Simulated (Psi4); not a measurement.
# C2HF2Ge (SMILES C#[C][Ge]([F])[F]): UHF/3-21G

What is the vertical doublet–quartet gap of C2HF2Ge at UHF/3-21G? 

The results are computed with Psi4 1.11.

1 further run of the same task is left out (it didn't finish). Runs told in other sessions of the task aren't counted.

## 1. The structure to begin with

C2HF2Ge has 6 atoms, charge 0, and is taken as a doublet. SMILES: `C#[C][Ge]([F])[F]`. The coordinates come from a PBE0-D4/def2-TZVP relaxation.

Bond lengths: C1–C2 1.206 Å, C2–Ge3 1.892 Å, Ge3–F4 1.728 Å, Ge3–F5 1.728 Å, C1–H6 1.067 Å. Angles: C1–C2–Ge3 171.1°, C2–Ge3–F4 108.5°, C2–Ge3–F5 108.5°, F4–Ge3–F5 104.7°, C2–C1–H6 178.2°.

## 2. The energy at UHF/3-21G

c2hf2ge.py

```python
import psi4

psi4.set_memory('2200 MB')
psi4.set_num_threads(1)
psi4.core.set_output_file('c2hf2ge.out', False)

m = psi4.geometry("""
0 2
C     -0.190100     0.518400     1.692900
C     -0.131400     0.204200     0.530300
Ge    -0.289600    -0.139700    -1.323100
F     -0.276600    -1.850600    -1.565100
F      1.142900     0.424100    -2.108200
H     -0.213200     0.779700     2.727000
symmetry c1
""")

options = {'basis': '3-21G', 'reference': 'uhf', 'puream': True, 'e_convergence': 1e-09, 'd_convergence': 1e-08, 'scf_type': 'pk', 'maxiter': 100}
psi4.set_options(options)

e, wfn = psi4.energy("scf", return_wfn=True)
print(f'scf energy: {e:.10f} Eh')
for k, v in sorted(psi4.core.scalar_variables().items()):
    print(f'{k:45s} {v:18.10f}')
```

Started as:

```bash
$ python c2hf2ge.py
```

c2hf2ge.out, cut to the lines that bear on the results:

```text
[...]
  Running in c1 symmetry.
[...]
  Nuclear repulsion =  338.439495053189944
[...]
  Multiplicity = 2
[...]
  Nalpha       = 32
  Nbeta        = 31
[...]
    Number of basis functions: 60
[...]
   @UHF iter   1: -2338.79796572363148   -5.00436e+00   1.22695e-02 DIIS/ADIIS
[...]
   @UHF iter  22: -2339.06835569741452    1.81899e-12   5.04843e-09 DIIS
[...]
   @S^2 Observed:                7.701003232E-01
[...]
    Orbital Energies [Eh]
    ---------------------
    Alpha Occupied:
       1A   -402.832304     2A    -52.050180     3A    -46.064047
       4A    -46.061751     5A    -46.061520     6A    -26.122426
       7A    -26.121941     8A    -11.224108     9A    -11.199630
      10A     -7.258350    11A     -5.213233    12A     -5.208515
      13A     -5.208359    14A     -1.678278    15A     -1.667848
      16A     -1.657960    17A     -1.656394    18A     -1.656171
      19A     -1.535500    20A     -1.509132    21A     -1.061623
      22A     -0.802896    23A     -0.741601    24A     -0.654340
      25A     -0.642055    26A     -0.631144    27A     -0.603236
      28A     -0.586361    29A     -0.581167    30A     -0.451959
      31A     -0.438678    32A     -0.380892
[...]
  @UHF Final Energy: -2339.06835569741452
   => Energetics <=
    Nuclear Repulsion Energy =            338.4394950531899440
    One-Electron Energy =               -3936.5415408899584691
    Two-Electron Energy =                1259.0336901393536664
    Total Energy =                      -2339.0683556974145176
  UHF NO Occupations:
  HONO-2 :   30  A 1.9987708
  HONO-1 :   31  A 1.9926112
  HONO-0 :   32  A 1.0000000
  LUNO+0 :   33  A 0.0073888
  LUNO+1 :   34  A 0.0012292
[...]
 Multipole Moments:
 ------------------------------------------------------------------------------------
     Multipole            Electronic (a.u.)      Nuclear  (a.u.)        Total (a.u.)
 ------------------------------------------------------------------------------------
 L = 1.  Multiply by 2.5417464519 to convert [e a0] to [Debye]
 Dipole X            :         -1.9909768            1.0174442           -0.9735326
 Dipole Y            :         -0.4730207            1.2773611            0.8043403
 Dipole Z            :         -7.1822371            8.0078096            0.8255725
 Magnitude           :                                                    1.5087409
[...]
```

Standard output:

```text
scf energy: -2339.0683556974 Eh
CURRENT ENERGY                                  -2339.0683556974
CURRENT REFERENCE ENERGY                        -2339.0683556974
DD SOLVATION ENERGY                                 0.0000000000
HF KINETIC ENERGY                                2338.4694637892
HF POTENTIAL ENERGY                             -4677.5378194866
HF TOTAL ENERGY                                 -2339.0683556974
HF VIRIAL RATIO                                     2.0002561042
NUCLEAR REPULSION ENERGY                          338.4394950532
ONE-ELECTRON ENERGY                             -3936.5415408900
PCM POLARIZATION ENERGY                             0.0000000000
PE ENERGY                                           0.0000000000
SCF ITERATION ENERGY                            -2339.0683556974
SCF ITERATIONS                                     22.0000000000
SCF TOTAL ENERGY                                -2339.0683556974
TWO-ELECTRON ENERGY                              1259.0336901394
```

Wall time 1.4 s (1 thread of Intel Xeon 6975P-C (Granite Rapids), shared host); peak memory 0.22 GiB.

## 3. The quartet: energy and forces at UHF/3-21G

job.json

```json
{
  "schema_name": "qcschema_input",
  "schema_version": 1,
  "molecule": {
    "schema_name": "qcschema_molecule",
    "schema_version": 2,
    "symbols": ["C", "C", "Ge", "F", "F", "H"],
    "geometry": [-0.35923694, 0.97963402, 3.19911736, -0.24831001, 0.38588207, 1.00212176, -0.54726469, -0.26399474, -2.50029664, -0.52269825, -3.49712717, -2.95761036, 2.15976799, 0.80143285, -3.98392062, -0.40288961, 1.47341946, 5.15328314],
    "molecular_charge": 0,
    "molecular_multiplicity": 4,
    "fix_symmetry": "c1",
    "fix_com": true,
    "fix_orientation": true
  },
  "driver": "gradient",
  "model": {
    "method": "hf",
    "basis": "3-21G"
  },
  "keywords": {
    "reference": "uhf",
    "puream": true,
    "e_convergence": 1e-09,
    "d_convergence": 1e-08,
    "scf_type": "pk",
    "maxiter": 100,
    "scf_properties": ["WIBERG_LOWDIN_INDICES", "MAYER_INDICES", "MULLIKEN_CHARGES"]
  }
}
```

Started as:

```bash
$ psi4 --qcschema job.json -n 1 --memory 2200MB
```

stdout, cut to the lines that bear on the results:

```text
[...]
  Running in c1 symmetry.
[...]
  Nuclear repulsion =  338.439494839305610
[...]
  Multiplicity = 4
[...]
  Nalpha       = 33
  Nbeta        = 30
[...]
    Number of basis functions: 60
[...]
   @UHF iter   1: -2338.44206894679701   -4.64847e+00   1.40797e-02 DIIS/ADIIS
[...]
   @UHF iter  25: -2338.89875643582036   -2.72848e-11   6.41355e-09 DIIS
[...]
   @S^2 Observed:                3.779397399E+00
[...]
  @UHF Final Energy: -2338.89875643582036
   => Energetics <=
    Nuclear Repulsion Energy =            338.4394948393056097
    One-Electron Energy =               -3936.5770900676416204
    Two-Electron Energy =                1259.2388387925157076
    Total Energy =                      -2338.8987564358203599
  UHF NO Occupations:
  HONO-2 :   31  A 1.0000000
  HONO-1 :   32  A 1.0000000
  HONO-0 :   33  A 1.0000000
  LUNO+0 :   34  A 0.0060396
  LUNO+1 :   35  A 0.0051338
[...]
 Multipole Moments:
 ------------------------------------------------------------------------------------
     Multipole            Electronic (a.u.)      Nuclear  (a.u.)        Total (a.u.)
 ------------------------------------------------------------------------------------
 L = 1.  Multiply by 2.5417464519 to convert [e a0] to [Debye]
 Dipole X            :          5.8691762           -6.8270137           -0.9578375
 Dipole Y            :         23.8721569          -23.0425646            0.8295924
 Dipole Z            :        113.0948309         -112.1225534            0.9722774
 Magnitude           :                                                    1.5971849
[...]
  -Total Gradient:
     Atom            X                  Y                   Z
    ------   -----------------  -----------------  -----------------
       1        0.002609767019    -0.057930667376    -0.235817439397
       2        0.004416058371     0.051458666845     0.227074529565
       3       -0.028470075328     0.017738537851     0.000168874877
       4       -0.001887369482    -0.025990909608     0.002565013685
       5        0.022140944378     0.012447042490    -0.006636532406
       6        0.001190675024     0.002277329810     0.012645553557
[...]
```

The result, in JSON:

```text
{
 "driver": "gradient",
 "model": {
  "method": "hf",
  "basis": "3-21G"
 },
 "success": true,
 "return_result": [0.002609767018686669, -0.05793066737603417, -0.23581743939743305, 0.0044160583708489215, 0.051458666844798745, 0.227074529564665, -0.0284700753275709, 0.01773853785069751, 0.00016887487714846439, -0.0018873694820476447, -0.02599090960765399, 0.0025650136852169957, 0.022140944378420513, 0.012447042489887511, -0.006636532406172804, 0.0011906750236370823, 0.002277329809658571, 0.012645553556503708],
 "properties": {
  "calcinfo_nbasis": 60,
  "calcinfo_nmo": 60,
  "calcinfo_nalpha": 33,
  "calcinfo_nbeta": 30,
  "calcinfo_natom": 6,
  "nuclear_repulsion_energy": 338.4394948393056,
  "return_energy": -2338.8987564358204,
  "return_gradient": [0.002609767018686669, -0.05793066737603417, -0.23581743939743305, 0.0044160583708489215, 0.051458666844798745, 0.227074529564665, -0.0284700753275709, 0.01773853785069751, 0.00016887487714846439, -0.0018873694820476447, -0.02599090960765399, 0.0025650136852169957, 0.022140944378420513, 0.012447042489887511, -0.006636532406172804, 0.0011906750236370823, 0.002277329809658571, 0.012645553556503708],
  "scf_one_electron_energy": -3936.5770900676416,
  "scf_two_electron_energy": 1259.2388387925157,
  "scf_dipole_moment": [-0.9578374882723315, 0.8295923797354412, 0.972277437507671],
  "scf_total_energy": -2338.8987564358204,
  "scf_total_gradient": [0.002609767018686669, -0.05793066737603417, -0.23581743939743305, 0.0044160583708489215, 0.051458666844798745, 0.227074529564665, -0.0284700753275709, 0.01773853785069751, 0.00016887487714846439, -0.0018873694820476447, -0.02599090960765399, 0.0025650136852169957, 0.022140944378420513, 0.012447042489887511, -0.006636532406172804, 0.0011906750236370823, 0.002277329809658571, 0.012645553556503708],
  "scf_iterations": 25
 }
}
```

Run time: 1.9 s. Hardware: 1 thread of Intel Xeon 6975P-C (Granite Rapids), shared host; peak memory 0.22 GiB.

## 4. Summary of results

At UHF/3-21G:

| quantity | value |
| --- | --- |
| doublet: total energy | -2339.06836 Eh |
| doublet: dipole moment | 3.83 D |
| doublet: HOMO energy (highest over α and β) | -10.36 eV |
| doublet: LUMO energy (lowest over α and β) | -0.11 eV |
| doublet: ⟨S²⟩ | 0.770 |
| quartet: total energy | -2338.89876 Eh |
| quartet: dipole moment | 4.06 D |
| quartet: HOMO energy (highest over α and β) | -6.84 eV |
| quartet: LUMO energy (lowest over α and β) | -0.19 eV |
| quartet: ⟨S²⟩ | 3.779 |
| quartet: largest force on an atom | 12.487 eV/Å |
| vertical energy of the quartet above the doublet | 4.615 eV |

What this shows: At this shape the quartet lies 4.62 eV (445 kJ/mol) above the doublet. Mulliken charges (quartet) run from -0.52 on F5 to +1.54 on Ge3.
